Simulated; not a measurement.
**Zn3In9Ag8: random occupations of a lattice**

This session takes Zn3In9Ag8 and sets out to place the elements on a lattice in several ways and compare the relaxed cells.

Method: DFT PBEsol, scalar-relativistic, plane waves, PAW.

### Step 1. The system as given

The cell holds 20 atoms (Ag8In9Zn3): a = 8.293 Å, b = 8.293 Å, c = 8.293 Å, α = 106.60°, β = 106.60°, γ = 115.38°.

The sites of an ideal fcc lattice, at a guessed lattice constant, take 3 Zn, 9 In, 8 Ag (sublattices apart by semicolons), with a shake of 0.02 Å. Warren-Cowley parameters of the first shell (negative: unlike neighbours preferred): Ag-In -0.02, Ag-Zn +0.03, In-Zn +0.01. In a cell this small the draw can fall short of the order aimed at.

The coordinates stand in the first input below.

### Step 2. Relaxation without symmetry, coarse mesh

A cheap relaxation: coarse mesh, no symmetry, loose thresholds.

input.yaml reads:

```yaml
crystal:
  lattice:
    - [-6.64911705, 4.4327447, 2.21637235]
    - [6.64911705, 4.4327447, -2.21637235]
    - [-2.21637235, -4.4327447, -6.64911705]
  atoms:
    - { symbol: Zn, position: [0.0507214131, 0.3474679182, 0.901513691] }
    - { symbol: Zn, position: [0.7012320366, 0.894846211, 0.601839066] }
    - { symbol: Zn, position: [0.3500131898, 0.4473297927, 0.298240386] }
    - { symbol: Ag, position: [0.1054235637, 0.7036547632, 0.8013445305] }
    - { symbol: Ag, position: [0.5537872965, 0.8498717969, 0.9001413142] }
    - { symbol: Ag, position: [0.2477799111, 0.7512026092, 0.5000898171] }
    - { symbol: Ag, position: [0.4011873265, 0.8019300797, 0.1993608638] }
    - { symbol: Ag, position: [0.9972585638, 0.0011462039, 0.9971844816] }
    - { symbol: Ag, position: [0.7484448474, 0.2503371841, 0.4992445259] }
    - { symbol: Ag, position: [0.8530689724, 0.9484755544, 0.2986960332] }
    - { symbol: Ag, position: [0.4490219303, 0.147282618, 0.096914119] }
    - { symbol: In, position: [0.1502923757, 0.0472143588, 0.6999918392] }
    - { symbol: In, position: [0.2031440615, 0.4009200556, 0.5996525364] }
    - { symbol: In, position: [0.6001971257, 0.1997337398, 0.7991288448] }
    - { symbol: In, position: [0.648036329, 0.5507654468, 0.7052436725] }
    - { symbol: In, position: [0.3004802483, 0.1011089716, 0.3980873385] }
    - { symbol: In, position: [0.7957238067, 0.6008112887, 0.3983659414] }
    - { symbol: In, position: [0.5006858716, 0.4989273183, 0.9999113983] }
    - { symbol: In, position: [0.9033281182, 0.3038668653, 0.2040008032] }
    - { symbol: In, position: [0.9514274938, 0.6478498685, 0.0968125779] }
  symmetry: { detect: false }
basis:
  ecutwfc: 420
kpoints:
  mp_grid: { grid: [2, 2, 2], shift: [0.5, 0.5, 0.5] }
hamiltonian:
  xc: pbesol
scf:
  occupations: { method: gaussian, width: 0.1 }
  lower_state_search: "off"
output:
  forces: true
  stress: true
  eigenvalues: true
relax:
  adjacent_minimum: "off"
  f_tol: 0.04
  max_steps: 50
  cell: { stress_tol: 0.3 }
```

The run is started by

```
> dft run input.yaml --threads 4 --pin off --max-ram 9216MiB --backend cpu --events-out ev --progress --plain --runs-dir out
```

Output, cut to the lines that bear on the results:

```text
Warning: RAYON_NUM_THREADS=4 ignored (pool sized by the plan → 4); use --threads N
[...]
Pseudopotentials: kind: paw
Pseudopotential: Zn, paw, valence charge 12, recommended cutoff 420 eV (normal), Zn.paw
Pseudopotential: Ag, paw, valence charge 19, recommended cutoff 420 eV (normal), Ag.paw
Pseudopotential: In, paw, valence charge 13, recommended cutoff 420 eV (normal), In.paw
Functional definition: PBEsol
[...]
Crystal: 20 atoms, lattice volume = 435.500 Å³
Basis set: ecut = 420 eV, 8499 PW (Γ), exchange–correlation on 120×120×120 points (8 copies of the dense FFT grid, shifted against one another)
Bands: 183, of which v1, the nominal top of the filled ones, is band 153 counted from 1 (152 counted from 0)
[...]
relax step  11: F+E_penalty+E_count = -119748.87622705 eV  Δ(F+E_penalty+E_count) = -2.816e-3 eV  max|allowed force component| = 2.683e-2 eV/Å  Δτ_max = 0.0436 Å  P = -0.100 GPa  Ω = 396.278 Å³  energy of the carried Pulay correction = +1.086e-2 eV  (9 SCF iters, accepted)
[...]
relax step  12: F+E_penalty+E_count = -119748.86950337 eV  Δ(F+E_penalty+E_count) = +6.724e-3 eV  max|allowed force component| = 2.672e-2 eV/Å  Δτ_max = 0.0000 Å  P = -0.111 GPa  Ω = 396.278 Å³  stress off target by 1.48e-1 GPa  SCF on the basis re-selected at this cell (its energy is not [...]
SCF converged after 6 iterations
Free energy (F): -119748.869503 eV
[...]
E sigma→0 (E₀):  -119748.859881 eV
Entropy (-TS):   -0.019245 eV (-0.962 meV/atom)
Fermi energy:    13.267921 eV
[...]
```

### Step 3. The log goes on: elements placed on the fcc lattice at random

The log, continued:

```text
  E_aug_tail   = 0.001491  (compensation charges beyond the density's cutoff)
  E_ewald      = -35648.286279
  E_core_change = 7.097100  (= ΣΔE_core)
  E_smearing   = -0.019245  (= −TS)
  E_closure    = -0.000000  (closes the sum)
  Σ components = -119748.869503   (vs F -119748.869503, Δ=0.00e0)
--- Forces (eV/Å), atoms counted from 1 ---
  atom   1  Zn     0.00994041     0.00367229     0.01126126
  atom   2  Zn    -0.01031069     0.00931566    -0.01053296
  atom   3  Zn     0.00754175    -0.00557553    -0.01973025
  atom   4  Ag    -0.01240151     0.00674867     0.02672083
  atom   5  Ag    -0.00126992     0.01576784    -0.01277920
  atom   6  Ag    -0.00247207    -0.00687625     0.00230691
  atom   7  Ag    -0.00118064     0.00127269     0.01293938
  atom   8  Ag     0.01143189    -0.00377264    -0.01291545
  atom   9  Ag    -0.00163046     0.01695280     0.00028518
  atom  10  Ag     0.00265353    -0.01890815     0.00579982
  atom  11  Ag     0.00164250     0.00748711     0.00871347
  atom  12  In    -0.00764295    -0.01580027     0.00128157
  atom  13  In     0.01958088    -0.00269538    -0.00303430
  atom  14  In    -0.01805087    -0.01918044    -0.01922574
  atom  15  In    -0.00568217     0.01065049    -0.00665121
  atom  16  In     0.00262059    -0.00984091     0.01195745
  atom  17  In     0.00303065     0.00097201     0.01172310
  atom  18  In     0.00592962     0.01228626    -0.01379748
  atom  19  In    -0.01329388    -0.01829699     0.01395518
  atom  20  In     0.00956258     0.01582161    -0.00827915
  max |Σ_I F_I| component: 1.60e-6 eV/Å
--- Stress (GPa, compression-positive) ---
       -0.141664       0.003866       0.014144
        0.003866      -0.121274      -0.023498
        0.014144      -0.023499      -0.068792
  P = ⅓ Tr σ = -0.1106 GPa (-1.106 kbar)
--- Band table (eV) ---
  k-point 0: bands = ["-79.0424", "-79.0143", "-78.9670", "-78.9607", "-78.9159", "-78.9032", "-78.8779", "-78.8754", "-42.5912", "-42.5672", "-42.5333", "-42.5289", "-42.5093", "-42.5057", "-42.4983", "-42.4831", "-42.4649", "-42.4567", "-42.4443", "-42.4385", "-42.4346", "-42.4227", "-42.4075", "-42.3954", "-42.3923", "-42.3906", "-42.3849", "-42.3797", "-42.3766", "-42.3592", "-42.3548", "-42.3421", "-1.3957", "-1.3753", "-1.3567", "-1.3424", "-1.3253", "-1.3015", "-1.2852", "-1.2706", "-1.2666", "-1.2520", "-1.2390", "-1.2331", "-1.2148", "-1.1998", "-1.1808", "-1.1730", "-1.1689", "-1.1384", "-1.1337", "-1.1236", "-1.1131", "-1.0973", "-1.0879", "-1.0786", "-1.0697", "-1.0555", "-1.0478", "-1.0340", "-1.0159", "-1.0052", "-0.9964", "-0.9835", "-0.9704", "-0.9606", "-0.9570", "-0.9376", "-0.9298", "-0.9138", "-0.9004", "-0.8836", "-0.8721", "-0.8665", "-0.8445", "-0.8336", "-0.8155", "4.6665", "4.9318", "5.1711", "5.6623", "5.8722", "5.8939", "5.9085", "5.9662", "5.9860", "6.0181", "6.0586", "6.0721", "6.1153", "6.1249", "6.1790", "6.2019", "6.2955", "6.3295", "6.3618", "7.0344", "7.1662", "7.2257", "7.3111", "7.5252", "7.5835", "7.6366", "7.7230", "7.7863", "7.8307", "7.8857", "7.9551", "8.0039", "8.0468", "8.1210", "8.1680", "8.2025", "8.2425", "8.3110", "8.3323", "8.3795", "8.4223", "8.4560", "8.5122", "8.5483", "8.5835", "8.6418", "8.6936", "8.7453", "8.7789", "8.8086", "8.8442", "8.9230", "8.9886", "9.0266", "9.1164", "9.1241", "9.1663", "9.2087", "9.2582", "9.4500", "9.6309", "9.8776", "10.0038", "10.0597", "10.1936", "10.4362", "10.5810", "10.7776", "10.8536", "11.0981", "11.4266", "12.0903", "12.4417", "12.6594", "13.1134", "13.6084", "13.7702", "14.2317", "14.4572", "14.6792", "15.2849", "15.5462", "15.9099", "16.0254", "16.2471", "16.5062", "16.6547", "16.7652", "16.9829", "17.1059", "17.3203", "17.7679", "18.1261", "18.3034", "18.5201", "18.6458", "18.8693", "18.9630", "19.1706", "19.3035", "19.4429", "19.7319", "19.8292", "20.0763", "20.3390", "20.5680"]
  k-point 1: bands = ["-79.0424", "-79.0143", "-78.9670", "-78.9607", "-78.9159", "-78.9032", "-78.8779", "-78.8754", "-42.5912", "-42.5672", "-42.5333", "-42.5289", "-42.5096", "-42.5053", "-42.4983", "-42.4831", "-42.4649", "-42.4567", "-42.4443", "-42.4385", "-42.4346", "-42.4227", "-42.4075", "-42.3954", "-42.3923", "-42.3906", "-42.3849", "-42.3797", "-42.3766", "-42.3592", "-42.3548", "-42.3421", "-1.3981", "-1.3773", "-1.3577", "-1.3463", "-1.3255", "-1.3091", "-1.2868", "-1.2756", "-1.2638", "-1.2396", "-1.2350", "-1.2217", "-1.2022", "-1.1923", "-1.1857", "-1.1764", "-1.1594", "-1.1441", "-1.1301", "-1.1239", "-1.1194", "-1.0983", "-1.0918", "-1.0801", "-1.0694", "-1.0530", "-1.0412", "-1.0363", "-1.0262", "-1.0122", "-1.0041", "-0.9914", "-0.9695", "-0.9631", "-0.9586", "-0.9398", "-0.9320", "-0.9170", "-0.9011", "-0.8839", "-0.8726", "-0.8602", "-0.8446", "-0.8294", "-0.8015", "4.1778", "5.4851", "5.6314", "5.8226", "5.8859", "5.9085", "5.9406", "5.9833", "6.0046", "6.0306", "6.0551", "6.1027", "6.1114", "6.1540", "6.1920", "6.2120", "6.2942", "6.3535", "6.3969", "6.4750", "6.9442", "7.0974", "7.2585", "7.4751", "7.5075", "7.6437", "7.7275", "7.7843", "7.8717", "7.9104", "7.9339", "7.9999", "8.0367", "8.0816", "8.1265", "8.1759", "8.2126", "8.2627", "8.2743", "8.3432", "8.3986", "8.4418", "8.4926", "8.5123", "8.5866", "8.6495", "8.6694", "8.7184", "8.7788", "8.7950", "8.8837", "8.9140", "8.9396", "9.0056", "9.0669", "9.1006", "9.1252", "9.1796", "9.2323", "9.2946", "9.4367", "9.5011", "9.5939", "9.7254", "10.1654", "10.6720", "11.2592", "11.7854", "11.9926", "12.1668", "12.2806", "12.5747", "12.6500", "12.7176", "12.8572", "13.0029", "13.1898", "13.6108", "13.8996", "14.3497", "14.5087", "14.8512", "15.2630", "15.4580", "15.9924", "16.3288", "16.5443", "17.0657", "17.1357", "17.5760", "17.7190", "17.9641", "18.0592", "18.1964", "18.4143", "18.5131", "18.6144", "18.9113", "19.1661", "19.4903", "20.0149", "20.2381", "20.2865", "20.5521", "20.6657", "20.8352"]
  k-point 2: bands = ["-79.0424", "-79.0143", "-78.9670", "-78.9607", "-78.9159", "-78.9032", "-78.8779", "-78.8754", "-42.5912", "-42.5672", "-42.5333", "-42.5289", "-42.5096", "-42.5053", "-42.4983", "-42.4831", "-42.4649", "-42.4567", "-42.4443", "-42.4385", "-42.4346", "-42.4227", "-42.4076", "-42.3954", "-42.3923", "-42.3905", "-42.3850", "-42.3798", "-42.3766", "-42.3592", "-42.3548", "-42.3421", "-1.4045", "-1.3731", "-1.3522", "-1.3458", "-1.3269", "-1.3001", "-1.2868", "-1.2782", "-1.2630", "-1.2498", "-1.2392", "-1.2272", "-1.2085", "-1.1930", "-1.1855", "-1.1726", "-1.1613", "-1.1423", "-1.1347", "-1.1215", "-1.1131", "-1.1003", "-1.0842", "-1.0802", "-1.0673", "-1.0543", "-1.0511", "-1.0404", "-1.0147", "-1.0103", "-0.9976", "-0.9797", "-0.9713", "-0.9638", "-0.9593", "-0.9384", "-0.9296", "-0.9131", "-0.8971", "-0.8845", "-0.8751", "-0.8677", "-0.8434", "-0.8332", "-0.8116", "4.1364", "5.3347", "5.7320", "5.8581", "5.8771", "5.9085", "5.9533", "5.9712", "6.0199", "6.0342", "6.0513", "6.0977", "6.1140", "6.1408", "6.2274", "6.2755", "6.3175", "6.3437", "6.4513", "6.5810", "6.9744", "7.1609", "7.2840", "7.4214", "7.5266", "7.5937", "7.6715", "7.7290", "7.8041", "7.8411", "7.9043", "7.9586", "8.0006", "8.0728", "8.1369", "8.2048", "8.2292", "8.2878", "8.3151", "8.3536", "8.4450", "8.4606", "8.5339", "8.5500", "8.5965", "8.6357", "8.7109", "8.7287", "8.7608", "8.7940", "8.8552", "8.8888", "8.9309", "8.9786", "9.0596", "9.1034", "9.1282", "9.1620", "9.2252", "9.2708", "9.5018", "9.5684", "9.6632", "9.9548", "10.1355", "10.3712", "10.7729", "11.3583", "11.5612", "11.7361", "12.1635", "12.3466", "12.7612", "12.8640", "13.1177", "13.3366", "13.8687", "14.0724", "14.4022", "14.5511", "14.8535", "15.2799", "15.3889", "15.7886", "16.0761", "16.3522", "16.6161", "16.8037", "16.9312", "17.2809", "17.6004", "17.8040", "17.9783", "18.0718", "18.2861", "18.4234", "18.5271", "18.6559", "18.9453", "19.2056", "19.3481", "19.4710", "19.7031", "20.2434", "20.3817", "20.6963"]
  k-point 3: bands = ["-79.0424", "-79.0143", "-78.9670", "-78.9607", "-78.9159", "-78.9032", "-78.8779", "-78.8754", "-42.5912", "-42.5672", "-42.5333", "-42.5289", "-42.5093", "-42.5057", "-42.4983", "-42.4831", "-42.4649", "-42.4567", "-42.4443", "-42.4385", "-42.4346", "-42.4227", "-42.4076", "-42.3954", "-42.3923", "-42.3905", "-42.3850", "-42.3797", "-42.3766", "-42.3592", "-42.3548", "-42.3421", "-1.4046", "-1.3758", "-1.3545", "-1.3439", "-1.3291", "-1.3106", "-1.2899", "-1.2755", "-1.2568", "-1.2421", "-1.2273", "-1.2150", "-1.2054", "-1.1969", "-1.1849", "-1.1757", "-1.1571", "-1.1476", "-1.1281", "-1.1208", "-1.1112", "-1.1035", "-1.0903", "-1.0776", "-1.0674", "-1.0548", "-1.0476", "-1.0427", "-1.0318", "-1.0142", "-1.0035", "-0.9877", "-0.9746", "-0.9639", "-0.9608", "-0.9400", "-0.9309", "-0.9208", "-0.8991", "-0.8830", "-0.8732", "-0.8611", "-0.8431", "-0.8225", "-0.8002", "4.1078", "5.5154", "5.7004", "5.8472", "5.8681", "5.8904", "5.9158", "5.9639", "5.9902", "6.0295", "6.0594", "6.0936", "6.1385", "6.1560", "6.1921", "6.2324", "6.3198", "6.3518", "6.4345", "6.6590", "6.8827", "7.1240", "7.2495", "7.4158", "7.4952", "7.6053", "7.6826", "7.7866", "7.8350", "7.8935", "7.9293", "7.9905", "8.0632", "8.0770", "8.1295", "8.1648", "8.2478", "8.2878", "8.3399", "8.3830", "8.4220", "8.4671", "8.4862", "8.5397", "8.5849", "8.6544", "8.6680", "8.7225", "8.7714", "8.8211", "8.8412", "8.9206", "8.9562", "9.0342", "9.0744", "9.1174", "9.1595", "9.1862", "9.2566", "9.3067", "9.4621", "9.5520", "9.6416", "9.8849", "9.9667", "10.3188", "10.3973", "11.4111", "11.5537", "11.6436", "12.2317", "12.5336", "12.6227", "12.8190", "12.9288", "13.9114", "14.1271", "14.4592", "14.6421", "14.9000", "15.1167", "15.2292", "15.4437", "15.7140", "16.0244", "16.2076", "16.2917", "16.5293", "16.7225", "16.8190", "17.1088", "17.2991", "17.4668", "17.8563", "18.1155", "18.5707", "18.8098", "18.9235", "19.1557", "19.2808", "19.4458", "19.8327", "19.9098", "20.1670", "20.2936", "20.5180"]
--- Relaxed structure (11 steps of the walk, 10 accepted, 1 SCFs on fresh bases) ---
  F+E_penalty+E_count = -119748.86950337 eV   max|allowed force component| = 2.672e-2 eV/Å   (the final SCF, on the basis selected at the relaxed cell)
  cell:  # Å, volume = 396.2777 Å³
    - [-6.109161306118213, 4.835469813025966, 2.28099067383555]
    - [5.679460135887065, 3.9874071526136396, -1.8739688637043401]
    - [-1.9683269886583916, -4.609279547860424, -7.091172211694699]
  atoms:
    - { symbol: Zn, position: [0.02456725997231085, 0.3083828402924643, 0.8564911350973923] }
    - { symbol: Zn, position: [0.7048219866570276, 0.9009523001180004, 0.5621467498529802] }
    - { symbol: Zn, position: [0.29142280424700767, 0.43180859032088925, 0.22381038169082584] }
    - { symbol: Ag, position: [0.09456897892776239, 0.6835864936777587, 0.8422137132572266] }
    - { symbol: Ag, position: [0.49826521600152535, 0.8462093520867969, 0.8988033226509384] }
    - { symbol: Ag, position: [0.30377306625163236, 0.7390793699227227, 0.4906717936986468] }
    - { symbol: Ag, position: [0.418395845614967, 0.8131188152815295, 0.2169538761489211] }
    - { symbol: Ag, position: [1.0096717864981881, 0.01141131370534676, 0.9826685988757857] }
    - { symbol: Ag, position: [0.7396130216089426, 0.2557799347587234, 0.5141961682475964] }
    - { symbol: Ag, position: [0.8484583638385534, 0.9505964192053119, 0.31943672329685113] }
    - { symbol: Ag, position: [0.4572580861541353, 0.17392617349073433, 0.13889549101771642] }
    - { symbol: In, position: [0.19765718883565583, 0.03251413555793731, 0.7342788653044108] }
    - { symbol: In, position: [0.1704573749698573, 0.39783108796539696, 0.6093541033119384] }
    - { symbol: In, position: [0.6183517765720863, 0.19211549980820208, 0.7848771351713572] }
    - { symbol: In, position: [0.6436095969884481, 0.5950544953981911, 0.7062555896553571] }
    - { symbol: In, position: [0.294252958684974, 0.12642360564814076, 0.3919385252757859] }
    - { symbol: In, position: [0.8290042232101653, 0.6031540011723371, 0.41660729199139435] }
    - { symbol: In, position: [0.5157277539228613, 0.5136675931860241, 1.013980402866107] }
    - { symbol: In, position: [0.8776807650757777, 0.2581416145022018, 0.1774922092456104] }
    - { symbol: In, position: [0.9736964276681219, 0.6609890086012912, 0.11469170384315741] }
```

Wall time 2 min (4 threads of AMD EPYC 9R14 (Zen 4), shared host); peak memory 1.9 GiB.

Relaxation path:

| step | energy from step 1 (eV/cell) | largest force component (eV/Å) | pressure (GPa) | volume (Å³) |
| --- | --- | --- | --- | --- |
| 1 | 0.0000 | 0.6709 | -5.68 | 435.50 |
| 2 | -1.4854 | 0.3122 | 0.69 | 385.22 |
| 3 | -1.7393 | 0.1565 | 0.76 | 384.63 |
| 4 | -2.0248 | 0.5975 | 1.02 | 388.60 |
| 5 | -2.2504 | 0.2747 | -0.36 | 397.84 |
| 6 | -2.3762 | 0.2224 | -0.77 | 397.91 |
| 7 | -2.4922 | 0.1570 | -0.11 | 395.38 |
| 8 | -2.5316 | 0.1131 | 0.22 | 393.82 |
| 9x | -2.4765 | 0.0897 | -0.14 | 397.85 |
| 10 | -2.5615 | 0.0383 | 0.12 | 394.68 |
| 11 | -2.5643 | 0.0268 | -0.10 | 396.28 |
| 12 | -2.5576 | 0.0267 | -0.11 | 396.28 |

Step 1 is the start. Step 12 repeats the geometry before on a plane-wave basis chosen anew for that cell, so the energy can jump there without any move; the table keeps such jumps. 1 step was tried and not accepted (marked x).

| input's cell | before | after | change |
| --- | --- | --- | --- |
| a (Å) | 8.293 | 8.118 | -2.1 % |
| b (Å) | 8.293 | 7.188 | -13.3 % |
| c (Å) | 8.293 | 8.684 | +4.7 % |
| α (°) | 106.60 | 105.11 | -1.49° |
| β (°) | 106.60 | 112.03 | +5.42° |
| γ (°) | 115.38 | 109.72 | -5.66° |
| volume (Å³/atom) | 21.78 | 19.81 | -9.0 % |

Largest move: Zn3, 0.59 Å, apart from the change of the cell.

(Continued in part 2 of 2.)
